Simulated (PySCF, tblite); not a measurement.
# C3H8GeO2Si: geometry, infrared bands and NMR shifts

Wanted: the infrared bands and NMR shifts of C3H8GeO2Si (`C#[C][Ge@@H]([O]C)[O][SiH3]`), by calculation.

Programs: tblite 0.8.0 and PySCF 2.14.0, with density-fitted response routines of our own. Each step states its level of theory. These are calculated values for one molecule in the gas phase, unless marked as measured. Atoms count from 0, in the outputs and in this text.

## 1. The molecule as given

15 atoms, charge 0, multiplicity 1; geometry from: force field or distance geometry start.

Bonds of the start (Å): C0–C1 1.19, C1–Ge2 1.91, Ge2–O3 1.76, O3–C4 1.40, Ge2–O5 1.79, O5–Si6 1.72, C0–H7 1.09, Ge2–H8 1.57, C4–H9 1.09, C4–H10 1.12, C4–H11 1.12, Si6–H12 1.48, Si6–H13 1.49, Si6–H14 1.46.

## 2. Optimising the geometry with GFN2-xTB

The job: settings as JSON, then the geometry in Å.

```
{"job": {"kind": "relax", "xc": "GFN2-xTB", "basis": "xTB"}, "charge": 0, "multiplicity": 1}
C     -1.437100     2.975500    -0.394600
C     -0.786800     1.978100    -0.346100
Ge     0.243100     0.373100    -0.241700
O      1.934500     0.684900     0.150700
C      2.691400    -0.447200    -0.165600
O     -0.588900    -0.726400     0.904100
Si    -1.924600    -1.378200     0.034400
H     -2.040300     3.875700    -0.457000
H      0.142100    -0.345000    -1.633900
H      3.731400    -0.182900    -0.345300
H      2.312000    -0.941400    -1.098600
H      2.572500    -1.208100     0.649700
H     -3.077000    -0.466600     0.230800
H     -2.257100    -2.729600     0.556200
H     -1.519700    -1.454100    -1.370500
```

Launch:

```bash
OMP_NUM_THREADS=1 python probes_run.py task.json out
```

This one command runs all jobs of the session in turn.

Output:

```text
step      E/eV     max force
  0    -605.93570    2.200
  1    -606.01211    4.076
  2    -606.15824    0.923
  3    -606.20470    0.587
  4    -606.27374    0.716
  5    -606.31508    0.626
  6    -606.36421    0.791
  7    -606.41338    0.732
  8    -606.46178    0.575
  9    -606.49948    0.469
 10    -606.52886    0.445
 11    -606.55149    0.399
 12    -606.57620    0.423
 13    -606.60092    0.527
 14    -606.62548    0.474
 15    -606.64973    0.393
 16    -606.66834    0.337
 17    -606.68115    0.306
 18    -606.69312    0.295
 19    -606.70248    0.273
 20    -606.70964    0.215
 21    -606.71578    0.240
 22    -606.72168    0.215
 23    -606.72828    0.254
 24    -606.73486    0.255
 25    -606.74055    0.180
 26    -606.74454    0.159
 27    -606.74808    0.146
 28    -606.75246    0.158
 29    -606.75875    0.195
 30    -606.76370    0.182
 31    -606.76708    0.129
 32    -606.76946    0.133
 33    -606.77184    0.144
 34    -606.77491    0.168
 35    -606.77981    0.191
 36    -606.78489    0.160
 37    -606.78964    0.188
 38    -606.79438    0.192
 39    -606.79992    0.261
 40    -606.80387    0.418
 41    -606.80982    0.227
 42    -606.81346    0.119
 43    -606.81562    0.136
 44    -606.81701    0.099
 45    -606.81905    0.147
 46    -606.82020    0.157
 47    -606.82146    0.106
 48    -606.82269    0.090
 49    -606.82397    0.092
 50    -606.82494    0.077
 51    -606.82551    0.055
 52    -606.82584    0.033
 53    -606.82608    0.048
 54    -606.82637    0.062
 55    -606.82677    0.074
 56    -606.82726    0.053
 57    -606.82774    0.058
 58    -606.82810    0.062
 59    -606.82836    0.092
 60    -606.82866    0.104
 61    -606.82909    0.093
 62    -606.82967    0.074
 63    -606.83026    0.074
 64    -606.83071    0.053
 65    -606.83099    0.065
 66    -606.83128    0.047
 67    -606.83157    0.040
 68    -606.83196    0.041
 69    -606.83209    0.049
 70    -606.83240    0.056
 71    -606.83285    0.057
 72    -606.83387    0.092
 73    -606.83557    0.129
 74    -606.83787    0.132
 75    -606.83947    0.114
 76    -606.83964    0.251
 77    -606.84239    0.101
 78    -606.84355    0.078
 79    -606.84721    0.162
 80    -606.84898    0.168
 81    -606.85306    0.176
 82    -606.85619    0.177
 83    -606.86069    0.135
 84    -606.86405    0.204
 85    -606.85724    0.501
 86    -606.86808    0.165
 87    -606.86965    0.104
 88    -606.87263    0.085
 89    -606.87464    0.090
 90    -606.87609    0.141
 91    -606.87724    0.091
 92    -606.87819    0.062
 93    -606.87869    0.045
 94    -606.87895    0.071
 95    -606.87919    0.059
 96    -606.87972    0.063
 97    -606.88027    0.056
 98    -606.88129    0.069
 99    -606.88239    0.073
100    -606.88326    0.054
101    -606.88363    0.048
102    -606.88384    0.051
103    -606.88408    0.044
104    -606.88436    0.066
105    -606.88474    0.045
106    -606.88502    0.030
107    -606.88513    0.037
108    -606.88526    0.034
109    -606.88547    0.031
110    -606.88579    0.033
111    -606.88614    0.037
112    -606.88643    0.032
113    -606.88665    0.033
114    -606.88679    0.032
115    -606.88687    0.026
116    -606.88694    0.019
117    -606.88704    0.031
118    -606.88718    0.040
119    -606.88737    0.039
120    -606.88760    0.047
121    -606.88788    0.043
122    -606.88820    0.052
123    -606.88858    0.058
124    -606.88900    0.056
125    -606.88939    0.070
126    -606.88965    0.063
127    -606.88996    0.034
128    -606.89012    0.028
129    -606.89022    0.036
130    -606.89037    0.046
131    -606.89053    0.047
132    -606.89073    0.048
133    -606.89098    0.042
134    -606.89123    0.043
135    -606.89142    0.034
136    -606.89154    0.029
137    -606.89164    0.032
138    -606.89175    0.038
139    -606.89190    0.034
140    -606.89205    0.020
141    -606.89211    0.014
142    -606.89214    0.014
143    -606.89215    0.010
144    -606.89218    0.011
145    -606.89221    0.015
146    -606.89225    0.017
147    -606.89232    0.021
148    -606.89241    0.027
149    -606.89253    0.027
150    -606.89263    0.025
151    -606.89269    0.024
152    -606.89273    0.016
153    -606.89275    0.021
154    -606.89279    0.013
155    -606.89283    0.014
156    -606.89290    0.015
157    -606.89295    0.016
158    -606.89301    0.017
159    -606.89305    0.014
160    -606.89308    0.013
161    -606.89310    0.011
162    -606.89311    0.008
```

The steps of the relaxation: (not every step is listed)

| step | energy from step 0 (eV) | largest force (eV/Å) |
| --- | --- | --- |
| 0 | 0.0000 | 2.1997 |
| 1 | -0.0764 | 4.0765 |
| 2 | -0.2225 | 0.9234 |
| 3 | -0.2690 | 0.5871 |
| 4 | -0.3380 | 0.7162 |
| 5 | -0.3794 | 0.6258 |
| 6 | -0.4285 | 0.7914 |
| 7 | -0.4777 | 0.7322 |
| 8 | -0.5261 | 0.5754 |
| 22 | -0.7860 | 0.2153 |
| 36 | -0.8492 | 0.1605 |
| 50 | -0.8892 | 0.0768 |
| 64 | -0.8950 | 0.0532 |
| 78 | -0.9079 | 0.0781 |
| 92 | -0.9425 | 0.0624 |
| 106 | -0.9493 | 0.0297 |
| 120 | -0.9519 | 0.0467 |
| 134 | -0.9555 | 0.0428 |
| 148 | -0.9567 | 0.0267 |
| 157 | -0.9573 | 0.0162 |
| 158 | -0.9573 | 0.0165 |
| 159 | -0.9574 | 0.0140 |
| 160 | -0.9574 | 0.0125 |
| 161 | -0.9574 | 0.0114 |
| 162 | -0.9574 | 0.0082 |

Close pairs (by a distance rule), those that changed most:

| bond | before (Å) | after (Å) | change (Å) |
| --- | --- | --- | --- |
| Ge2–Si6 | 2.800 | 3.198 | +0.398 |
| O5–Si6 | 1.722 | 1.624 | -0.098 |
| Ge2–H8 | 1.570 | 1.507 | -0.063 |
| Ge2–O5 | 1.793 | 1.739 | -0.054 |
| C0–H7 | 1.085 | 1.054 | -0.032 |
| C4–H10 | 1.122 | 1.093 | -0.029 |
| C4–H11 | 1.122 | 1.093 | -0.029 |
| Si6–H12 | 1.482 | 1.463 | -0.020 |

The next job starts from the end point, and lists it.

## 3. Vibrational analysis with GFN2-xTB

The job: settings as JSON, then the geometry in Å.

```
{"job": {"kind": "ir", "xc": "GFN2-xTB", "basis": "xTB"}, "charge": 0, "multiplicity": 1}
C     -1.245824     3.236197    -0.265915
C     -0.680249     2.234021    -0.614185
Ge     0.154200     0.614821    -1.159742
O      1.518070     0.480678    -0.077577
C      2.352847    -0.644328     0.102521
O     -0.899205    -0.749904    -0.931304
Si    -1.759549    -1.574417     0.172313
H     -1.725513     4.122919     0.040630
H      0.503473     0.519001    -2.622145
H      2.922696    -0.474070     1.017508
H      3.046113    -0.757259    -0.734441
H      1.772791    -1.564622     0.207272
H     -2.723058    -0.681445     0.815952
H     -0.856756    -2.150019     1.175459
H     -2.384449    -2.603584    -0.653914
```

Output:

```text
mode    cm-1     km/mol
  1      -4.2      0.25
  2      48.3      0.17
  3      59.8      0.83
  4      78.4      0.87
  5      88.6      1.91
  6      94.9      5.04
  7     133.3      6.22
  8     176.2      6.12
  9     263.5     25.43
 10     285.7     49.79
 11     299.4     20.04
 12     402.7     28.28
 13     486.1    115.30
 14     515.8     57.51
 15     614.3     82.56
 16     626.0     81.71
 17     630.6     36.10
 18     654.8    177.18
 19     676.9     79.79
 20     681.4    107.01
 21     755.0    228.34
 22     788.9    224.77
 23     825.3    390.16
 24     934.3    369.24
 25    1057.4    172.59
 26    1131.5      0.84
 27    1138.6      6.77
 28    1412.0      0.41
 29    1479.1      3.34
 30    1482.3      1.74
 31    1912.0    319.50
 32    2187.9     30.29
 33    2205.3    348.45
 34    2248.0    267.11
 35    2276.4    241.35
 36    2940.7     38.52
 37    2950.2     36.21
 38    2978.2     31.10
 39    3339.2      2.26
```

Which atoms move in the most intense modes:

| cm⁻¹ | km/mol | atoms |
| --- | --- | --- |
| 755 | 228.3 | H14 58 %, H12 27 % |
| 789 | 224.8 | H13 52 %, H12 34 % |
| 825 | 390.2 | H13 32 %, H14 29 %, H12 28 %, Si6 11 % |
| 934 | 369.2 | O5 73 %, Si6 20 % |
| 1912 | 319.5 | H8 99 % |
| 2205 | 348.4 | H13 91 % |
| 2248 | 267.1 | H12 91 % |
| 2276 | 241.3 | H14 95 % |

## 4. NMR shieldings: PBE0/pcSseg-1

Settings changed since step 3:

```diff
@@ -1,2 +1,2 @@
-{"job": {"kind": "ir", "xc": "GFN2-xTB", "basis": "xTB"}, "charge": 0, "multiplicity": 1}
+{"job": {"kind": "nmr", "xc": "PBE0", "basis": "pcSseg-1"}, "charge": 0, "multiplicity": 1}
 C     -1.245824     3.236197    -0.265915
```

With the program's defaults for keys left out, this is: GIAO PBE0/pcSseg-1 NMR shielding, non-relativistic, gas phase.

Output:

```text
coarse grid: 59504 points
cycle   1  E = -2634.8725299832  dE =  1.415e-01  |g| = 1.364e+00  |ddm| = 3.849e+00
cycle   2  E = -2634.4868573764  dE =  3.857e-01  |g| = 1.980e+00  |ddm| = 2.248e+00
cycle   3  E = -2635.1019665653  dE = -6.151e-01  |g| = 2.502e-01  |ddm| = 1.608e+00
cycle   4  E = -2635.1125022188  dE = -1.054e-02  |g| = 8.095e-02  |ddm| = 2.220e-01
cycle   5  E = -2635.1133393496  dE = -8.371e-04  |g| = 1.363e-02  |ddm| = 6.252e-02
cycle   6  E = -2635.1133602652  dE = -2.092e-05  |g| = 7.488e-03  |ddm| = 1.372e-02
cycle   7  E = -2635.1133701231  dE = -9.858e-06  |g| = 1.512e-03  |ddm| = 5.743e-03
final grid: 123984 points
cycle   8  E = -2635.1134235992  dE =  6.544e-07  |g| = 2.384e-03  |ddm| = 2.990e-03
cycle   9  E = -2635.1134205757  dE =  3.023e-06  |g| = 4.472e-03  |ddm| = 4.430e-03
cycle  10  E = -2635.1134246878  dE = -4.112e-06  |g| = 4.896e-04  |ddm| = 2.926e-03
cycle  11  E = -2635.1134247404  dE = -5.259e-08  |g| = 1.174e-04  |ddm| = 3.788e-04
cycle  12  E = -2635.1134247433  dE = -2.974e-09  |g| = 1.220e-05  |ddm| = 8.213e-05
cycle  13  E = -2635.1134247434  dE = -2.001e-11  |g| = 2.602e-06  |ddm| = 9.714e-06
converged SCF energy = -2635.1134247434

GIAO shielding tensors (ppm)
atom      isotropic    diamagn.    paramagn.     s11        s22        s33       span
  0 C       87.593     260.088    -172.495      0.048      3.755    258.976    258.928
  1 C      101.026     269.406    -168.380      3.294      8.170    291.615    288.322
  2 Ge    1372.522    2754.519   -1381.997   1320.452   1363.509   1433.604    113.153
  3 O      300.236     402.719    -102.483    228.914    317.663    354.131    125.217
  4 C      131.006     242.336    -111.330    101.769    106.224    185.024     83.255
  5 O      305.323     403.245     -97.922    254.730    306.307    354.932    100.203
  6 Si     387.894     880.124    -492.230    347.894    351.057    464.731    116.837
  7 H       29.944      33.404      -3.460     24.544     24.636     40.653     16.109
  8 H       26.272      26.820      -0.549     19.605     20.672     38.538     18.933
  9 H       27.561      28.391      -0.830     23.235     24.877     34.572     11.336
 10 H       27.835      27.699       0.136     23.437     25.123     34.946     11.509
 11 H       27.679      30.474      -2.796     22.343     26.657     34.037     11.694
 12 H       26.410      30.150      -3.740     22.687     25.189     31.354      8.668
 13 H       26.428      30.611      -4.183     22.449     25.474     31.362      8.913
 14 H       26.488      28.829      -2.341     22.666     24.508     32.291      9.624
```

Wall time 37 s (1 thread of Arm Neoverse V1, shared host); peak memory 0.79 GiB.

The references, computed at this level on geometries of the same kind, shield at (ppm): 1H TMS 31.72, 13C TMS 186.9, 29Si TMS 349.2, 17O H2O 336.1, 73Ge GeMe4 1331. Their shielding less the atom's gives the shift. The references are single molecules in the gas phase, so shifts against H2O, NH3, PH3, H3PO4 or CFCl3 are not on the usual liquid scales and can be off by tens of ppm. Atoms listed in one row are averaged.

| atoms | environment | σ (ppm) | δ (ppm) |
| --- | --- | --- | --- |
| C0 | terminal alkyne carbon | 87.6 | 99.3 |
| C1 | alkyne carbon | 101.0 | 85.9 |
| C4 | methyl carbon bonded to O | 131.0 | 55.9 |
| H8 | hydrogen on a germanium bonded to C, 2 O | 26.27 | 5.45 |
| H12, H13, H14 | hydrogen on a silicon bonded to O | 26.44 | 5.27 |
| H9, H10, H11 | hydrogen on a methyl carbon bonded to O | 27.69 | 4.03 |
| H7 | hydrogen on a terminal alkyne carbon | 29.94 | 1.77 |
| Ge2 | germanium bonded to C, 2 O, H | 1373 | -42 |
| O3 | oxygen bonded to C, Ge | 300.2 | 35.8 |
| O5 | oxygen bonded to Ge, Si | 305.3 | 30.8 |
| Si6 | silicon bonded to O, 3 H | 387.9 | -38.7 |

The run also stored atomic charges by several schemes (e):

| atoms | Mulliken | IAO | Hirshfeld | ESP fit |
| --- | --- | --- | --- | --- |
| C0 | -0.26 | -0.17 | -0.07 | -0.21 |
| C1 | -0.18 | -0.32 | -0.15 | -0.32 |
| Ge2 | 1.30 | 1.22 | 0.54 | 0.91 |
| O3 | -0.73 | -0.62 | -0.25 | -0.42 |
| C4 | -0.01 | -0.20 | -0.04 | -0.13 |
| O5 | -0.84 | -0.86 | -0.33 | -0.53 |
| Si6 | 0.72 | 0.88 | 0.37 | 0.63 |

Mayer bond orders: C0–C1 2.68, C1–Ge2 0.78, Ge2–O3 0.86, O3–C4 0.90, Ge2–O5 0.78, O5–Si6 0.94.

## 5. Summary of results

| quantity | value |
| --- | --- |
| strongest single infrared mode (GFN2-xTB) | 825 cm⁻¹, 390 km/mol |
| zero-point energy (GFN2-xTB) | 58.4 kcal/mol |
| 13C shifts against TMS (PBE0/pcSseg-1) | 99.3, 85.9, 55.9 ppm |
| 1H shifts against TMS (PBE0/pcSseg-1, means over atoms taken as alike) | 5.45, 5.27, 4.03, 1.77 ppm |
| 73Ge shifts against GeMe4 (PBE0/pcSseg-1) | -42 ppm |
| 17O shifts against H2O (PBE0/pcSseg-1) | 35.8, 30.8 ppm |
| 29Si shifts against TMS (PBE0/pcSseg-1) | -38.7 ppm |

What this shows: Over 162 steps the energy fell by 0.957 eV; of the close pairs, Ge2–Si6 changed most, 2.800 to 3.198 Å. The lowest mode is slightly imaginary (4i cm⁻¹), a soft motion within the noise of the Hessian, so the minimum is not strictly shown. The strongest single mode, at 825 cm⁻¹, moves mainly H13, H14 and H12. Unscaled tight-binding wavenumbers are off by several per cent, some by more. Its intensities can rank the bands wrongly. At PBE0/pcSseg-1: Shielding is most anisotropic at C1 (span 288 ppm, paramagnetic term -168 ppm). Spin-orbit coupling is left out, which matters for shieldings and couplings at and beside the heavy atoms.
